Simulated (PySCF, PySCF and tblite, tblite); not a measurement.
# C₂H₇GeN₃Si: a path driven as a shift of bonds, and NMR exchange

How fast is a shift of bonds in C₂H₇GeN₃Si (`[SiH3]c1c[n]([GeH3])nn1`), and when do the exchanging lines merge?

Computed with tblite 0.8.0 (tight binding) and PySCF 2.14.0 (DFT, with response routines of our own); each step states its level. Atoms count from 0 throughout.

## 1. The molecule as given

14 atoms, charge 0, multiplicity 1; geometry from: force field or distance geometry start.

Bonds of the start (Å): C1–C2 1.36, C1–N6 1.35, C2–H10 1.09, C2–N3 1.34, Ge4–H11 1.55, Ge4–H12 1.55, Ge4–H13 1.55, N3–Ge4 1.86, N3–N5 1.33, N5–N6 1.33, Si0–C1 1.85, Si0–H7 1.47, Si0–H8 1.47, Si0–H9 1.47.

## 2. GFN2-xTB relaxation, start minimum

What the job is given:

```
{"job": {"xc": "GFN2-xTB", "basis": "xTB", "kind": "relax"}, "charge": 0, "multiplicity": 1}
Si     2.877000     0.021200    -0.359700
C      1.084000    -0.261100    -0.004300
C      0.022800     0.261900    -0.665900
N     -1.078200    -0.158200    -0.028400
Ge    -2.852100     0.146500    -0.492000
N     -0.702200    -0.926200     0.990600
N      0.626500    -0.991600     1.036800
H      3.050700     0.237900    -1.799300
H      3.657300    -1.147800     0.068600
H      3.322700     1.215100     0.373800
H      0.017800     0.899900    -1.546500
H     -3.744000     0.123100     0.771600
H     -2.966700     1.534800    -1.175800
H     -3.316300    -0.955900    -1.484000
```

On the command line:

```
$ OMP_NUM_THREADS=1 python ens_run.py task.json out
```

One launch serves the whole session.

Log:

```text
step      E/eV     max force
  0    -550.75123    2.815
  1    -550.88026    0.897
  2    -550.91380    0.668
  3    -550.94048    0.456
  4    -550.95117    0.301
  5    -550.96086    0.280
  6    -550.96727    0.197
  7    -550.97349    0.175
  8    -550.97778    0.215
  9    -550.98196    0.259
 10    -550.98531    0.215
 11    -550.98776    0.119
 12    -550.98944    0.095
 13    -550.99076    0.081
 14    -550.99198    0.113
 15    -550.99325    0.107
 16    -550.99452    0.108
 17    -550.99584    0.098
 18    -550.99746    0.116
 19    -550.99960    0.149
 20    -551.00215    0.145
 21    -551.00445    0.134
 22    -551.00604    0.078
 23    -551.00728    0.098
 24    -551.00878    0.137
 25    -551.01093    0.218
 26    -551.01359    0.236
 27    -551.01584    0.156
 28    -551.01718    0.082
 29    -551.01791    0.082
 30    -551.01848    0.072
 31    -551.01913    0.076
 32    -551.01972    0.052
 33    -551.02016    0.070
 34    -551.02046    0.057
 35    -551.02075    0.051
 36    -551.02106    0.042
 37    -551.02133    0.041
 38    -551.02150    0.033
 39    -551.02159    0.024
 40    -551.02167    0.028
 41    -551.02182    0.041
 42    -551.02204    0.061
 43    -551.02228    0.055
 44    -551.02241    0.023
 45    -551.02245    0.010
 46    -551.02246    0.009
 47    -551.02247    0.011
 48    -551.02249    0.012
 49    -551.02251    0.017
 50    -551.02253    0.016
 51    -551.02255    0.010
 52    -551.02256    0.006
 53    -551.02256    0.006
 54    -551.02257    0.006
 55    -551.02257    0.006
 56    -551.02257    0.008
 57    -551.02258    0.007
 58    -551.02259    0.006
 59    -551.02259    0.004
 60    -551.02260    0.006
 61    -551.02260    0.010
 62    -551.02262    0.013
 63    -551.02264    0.018
 64    -551.02268    0.019
 65    -551.02272    0.020
 66    -551.02276    0.015
 67    -551.02278    0.010
 68    -551.02280    0.014
 69    -551.02283    0.020
 70    -551.02287    0.021
 71    -551.02291    0.016
 72    -551.02294    0.009
 73    -551.02295    0.010
 74    -551.02296    0.010
 75    -551.02297    0.011
 76    -551.02300    0.016
 77    -551.02304    0.021
 78    -551.02307    0.015
 79    -551.02309    0.010
 80    -551.02311    0.009
 81    -551.02312    0.016
 82    -551.02316    0.025
 83    -551.02320    0.025
 84    -551.02323    0.017
 85    -551.02325    0.011
 86    -551.02327    0.014
 87    -551.02329    0.020
 88    -551.02332    0.022
 89    -551.02335    0.016
 90    -551.02337    0.013
 91    -551.02339    0.015
 92    -551.02340    0.016
 93    -551.02342    0.017
 94    -551.02344    0.013
 95    -551.02347    0.016
 96    -551.02350    0.022
 97    -551.02353    0.024
 98    -551.02358    0.023
 99    -551.02363    0.021
100    -551.02372    0.030
101    -551.02387    0.044
102    -551.02410    0.061
103    -551.02440    0.057
104    -551.02469    0.047
105    -551.02454    0.060
106    -551.02486    0.060
107    -551.02498    0.017
108    -551.02506    0.019
109    -551.02510    0.070
110    -551.02530    0.024
111    -551.02538    0.022
112    -551.02554    0.027
113    -551.02559    0.016
114    -551.02562    0.013
115    -551.02565    0.010
116    -551.02567    0.011
117    -551.02570    0.011
118    -551.02572    0.010
119    -551.02573    0.007
120    -551.02574    0.006
121    -551.02575    0.004
122    -551.02575    0.005
123    -551.02576    0.004
124    -551.02576    0.003
125    -551.02576    0.003
126    -551.02576    0.005
127    -551.02577    0.005
128    -551.02577    0.006
129    -551.02577    0.005
130    -551.02577    0.002
```

Relaxing gained 0.275 eV and moved the atoms by 0.33 Å on average (rms).

## 3. Relaxed scan, to the middle

What the job is given:

```
{"job": {"xc": "GFN2-xTB", "basis": "xTB", "coordinate": [["d", [4, 3], 1], ["d", [4, 5], -1]], "kind": "drive"}, "charge": 0, "multiplicity": 1}
Si     2.928207    -0.032178    -0.292036
C      1.074620    -0.118836    -0.045140
C      0.027449     0.221871    -0.875842
N     -1.099979    -0.041705    -0.182014
Ge    -2.913675     0.090237    -0.463877
N     -0.749632    -0.524569     1.024826
N      0.517671    -0.570274     1.107271
H      3.151776     0.205173    -1.722937
H      3.530658    -1.297802     0.118398
H      3.467331     1.084559     0.485711
H      0.001564     0.616420    -1.872242
H     -3.480685    -0.425076     0.802653
H     -3.217789     1.530425    -0.732987
H     -3.238195    -0.738720    -1.666407
```

Log:

```text
point  coordinate     E/eV
  0     -0.712     -550.98726
  1     -0.562     -550.87373
  2     -0.393     -550.69839
  3     -0.207     -550.71948
  4     -0.015     -550.61355
```

The highest point is number 4, 8.6 kcal/mol above the first.

## 4. Relaxed scan, from the middle, back

What the job is given:

```
{"job": {"xc": "GFN2-xTB", "basis": "xTB", "coordinate": [["d", [4, 3], 1], ["d", [4, 5], -1]], "kind": "drive"}, "charge": 0, "multiplicity": 1}
Si     2.897510    -0.081956    -0.109047
C      1.032672     0.035734    -0.246908
C      0.191092     0.127885    -1.354936
N     -1.044655     0.253315    -0.885330
Ge    -2.864602    -0.064269    -0.125603
N     -0.960702     0.215614     0.462542
N      0.257880     0.077619     0.849084
H      3.446626     0.096022    -1.456476
H      3.247633    -1.405937     0.406060
H      3.375385     0.976426     0.778053
H      0.413203     0.127261    -2.402624
H     -3.103045    -1.219969     0.808169
H     -3.321641     1.275718     0.346610
H     -3.539309    -0.415116    -1.449016
```

Log:

```text
point  coordinate     E/eV
  0     -0.152     -550.68217
  1     -0.265     -550.76695
  2     -0.367     -550.84547
  3     -0.467     -550.91281
  4     -0.564     -550.96417
  5     -0.660     -550.99852
  6     -0.757     -551.01639
  7     -0.852     -551.01609
```

## 5. Relaxed scan, from the middle, on

job is that of step 4.

Log:

```text
point  coordinate     E/eV
  0      0.140     -550.70813
  1      0.255     -550.82179
  2      0.361     -550.92924
  3      0.465     -551.02992
  4      0.565     -551.10795
  5      0.666     -551.17108
  6      0.765     -551.21298
  7      0.866     -551.24112
```

## 6. Nudged elastic band, leg 1

What the job is given:

```
{"job": {"xc": "GFN2-xTB", "basis": "xTB", "kind": "neb"}, "charge": 0, "multiplicity": 1}
Si     2.931020    -0.040061    -0.289613
C      1.079176     0.100659    -0.054635
C      0.027518    -0.252774    -0.874338
N     -1.096116     0.062056    -0.195928
Ge    -2.910791    -0.041001    -0.483042
N     -0.739485     0.587783     0.990792
N      0.528360     0.611031     1.075831
H      3.183364    -0.013570    -1.735231
H      3.386340    -1.320160     0.259468
H      3.585127     1.082029     0.375223
H     -0.004715    -0.687562    -1.853716
H     -3.243030    -1.482648    -0.705672
H     -3.472317     0.528818     0.762203
H     -3.211939     0.754456    -1.713970
```

Log:

```text
image   E - E0 / eV
  0       0.0000
  1       0.0083
  2       0.0460
  3       0.4015
  4      -0.0309
  5      -0.1957
  6      -0.2217
```

The highest point is number 3, 9.3 kcal/mol above the first.

## 7. Saddle search, leg 1

What the job is given:

```
{"job": {"xc": "GFN2-xTB", "basis": "xTB", "kind": "saddle"}, "charge": 0, "multiplicity": 1}
Si     2.888670    -0.112349     0.177054
C      1.023881     0.048487     0.067538
C      0.185249     0.356098    -1.006099
N     -1.048445     0.410735    -0.529998
Ge    -2.852121    -0.146412     0.208357
N     -0.971999     0.117471     0.786927
N      0.245654    -0.110452     1.147662
H      3.436121     0.182597    -1.151313
H      3.211864    -1.485306     0.564524
H      3.395546     0.844648     1.159123
H      0.405314     0.536768    -2.038629
H     -3.191416    -1.253348     1.181648
H     -3.367908     1.201287     0.586736
H     -3.360408    -0.590225    -1.153530
```

Log:

```text
step      E/eV     max force
  0    -550.62396   0.0672
  1    -550.62273   0.0447
  2    -550.62249   0.0180
  3    -550.62261   0.0070
  4    -550.62232   0.0789
  5    -550.62266   0.0110
  6    -550.62276   0.0103
  7    -550.62281   0.0348
  8    -550.62282   0.0033
lowest wavenumbers (cm-1): -215.3 17.5 53.8 140.9 177.3 208.8
```

Point group C1; 1 imaginary mode, 215i cm⁻¹, carried by N3, N5, Ge4, N6. Steps downhill from it reached both ends.

## 8. DFT refinement, start: B3LYP-D3(BJ)/def2-SVP

What the job is given:

```
{"job": {"xc": "B3LYP", "basis": "def2-SVP", "kind": "refine"}, "charge": 0, "multiplicity": 1}
Si     2.928207    -0.032178    -0.292036
C      1.074620    -0.118836    -0.045140
C      0.027449     0.221871    -0.875842
N     -1.099979    -0.041705    -0.182014
Ge    -2.913675     0.090237    -0.463877
N     -0.749632    -0.524569     1.024826
N      0.517671    -0.570274     1.107271
H      3.151776     0.205173    -1.722937
H      3.530658    -1.297802     0.118398
H      3.467331     1.084559     0.485711
H      0.001564     0.616420    -1.872242
H     -3.480685    -0.425076     0.802653
H     -3.217789     1.530425    -0.732987
H     -3.238195    -0.738720    -1.666407
```

Log:

```text
step      E/eV     max force
  0    -71040.17612   1.5381
  1    -71040.31607   0.8442
  2    -71040.35346   0.1270
  3    -71040.35438   0.2377
  4    -71040.34824   0.2805
  5    -71040.35607   0.0434
  6    -71040.35653   0.0707
  7    -71040.35761   0.1028
  8    -71040.35828   0.1319
  9    -71040.35959   0.0793
 10    -71040.36070   0.1230
 11    -71040.36223   0.1727
 12    -71040.35970   0.2695
 13    -71040.36485   0.0561
 14    -71040.36641   0.0469
 15    -71040.36817   0.0556
 16    -71040.36990   0.0435
 17    -71040.37134   0.1066
 18    -71040.37332   0.1092
 19    -71040.37416   0.1322
 20    -71040.37472   0.0802
 21    -71040.37518   0.0707
 22    -71040.37520   0.0594
 23    -71040.37440   0.1836
 24    -71040.37582   0.0523
```

Wall time 6.9 min (1 thread of Arm Neoverse V1, shared host); peak memory 0.64 GiB.

Why it failed: The run ended before it met its thresholds. Numbers from the part that failed are no properties of the molecule.

## 9. Shieldings, start: PBE0/pcSseg-1

The job, as its differences from that of step 8:

```diff
@@ -1,2 +1,2 @@
-{"job": {"xc": "B3LYP", "basis": "def2-SVP", "kind": "refine"}, "charge": 0, "multiplicity": 1}
+{"job": {"kind": "nmr", "xc": "PBE0", "basis": "pcSseg-1", "pop": false}, "charge": 0, "multiplicity": 1}
 Si     2.928207    -0.032178    -0.292036
```

Log:

```text
coarse grid: 56856 points
cycle   1  E = -2610.1364900359  dE =  4.579e-01  |g| = 9.060e-01  |ddm| = 3.762e+00
cycle   2  E = -2610.0765210692  dE =  5.997e-02  |g| = 1.004e+00  |ddm| = 1.169e+00
cycle   3  E = -2610.1847607041  dE = -1.082e-01  |g| = 3.015e-01  |ddm| = 8.766e-01
cycle   4  E = -2610.2036637660  dE = -1.890e-02  |g| = 8.692e-02  |ddm| = 2.803e-01
cycle   5  E = -2610.2048929781  dE = -1.229e-03  |g| = 7.921e-03  |ddm| = 6.491e-02
cycle   6  E = -2610.2049018593  dE = -8.881e-06  |g| = 3.700e-03  |ddm| = 9.038e-03
cycle   7  E = -2610.2049046924  dE = -2.833e-06  |g| = 1.138e-03  |ddm| = 3.922e-03
final grid: 117960 points
cycle   8  E = -2610.2049098119  dE =  4.859e-07  |g| = 1.888e-03  |ddm| = 2.457e-03
cycle   9  E = -2610.2049080085  dE =  1.803e-06  |g| = 3.407e-03  |ddm| = 4.034e-03
cycle  10  E = -2610.2049105792  dE = -2.571e-06  |g| = 2.990e-04  |ddm| = 2.722e-03
cycle  11  E = -2610.2049105989  dE = -1.963e-08  |g| = 2.534e-05  |ddm| = 2.248e-04
cycle  12  E = -2610.2049105990  dE = -1.028e-10  |g| = 1.123e-05  |ddm| = 2.833e-05
converged SCF energy = -2610.2049105990

GIAO shielding tensors (ppm)
atom      isotropic    diamagn.    paramagn.     s11        s22        s33       span
  0 Si     435.317     880.035    -444.719    418.854    428.547    458.548     39.693
  1 C       47.708     256.344    -208.636    -24.201     36.311    131.013    155.214
  2 C       45.855     252.876    -207.021    -46.777     44.935    139.407    186.184
  3 N        8.917     335.701    -326.784   -149.560     39.402    136.910    286.470
  4 Ge    1479.979    2755.449   -1275.470   1381.975   1441.141   1616.821    234.847
  5 N     -157.472     319.373    -476.844   -403.898   -155.688     87.171    491.069
  6 N     -143.132     326.019    -469.151   -400.054   -209.548    180.205    580.258
  7 H       27.252      28.634      -1.382     23.326     26.544     31.886      8.560
  8 H       27.042      28.183      -1.142     23.528     25.479     32.118      8.591
  9 H       27.111      28.272      -1.160     24.023     24.985     32.327      8.304
 10 H       23.796      33.301      -9.505     21.037     22.177     28.174      7.137
 11 H       26.132      28.384      -2.253     18.437     22.411     37.547     19.110
 12 H       26.595      28.391      -1.795     19.824     22.166     37.796     17.971
 13 H       26.598      28.297      -1.699     19.804     22.198     37.792     17.988
```

Run time: 23 s. Hardware: 1 thread of Arm Neoverse V1, shared host; peak memory 0.82 GiB.

In short: HOMO -7.57 eV, LUMO -0.20 eV; dipole 4.35 D.

[end of part 1 of 2]
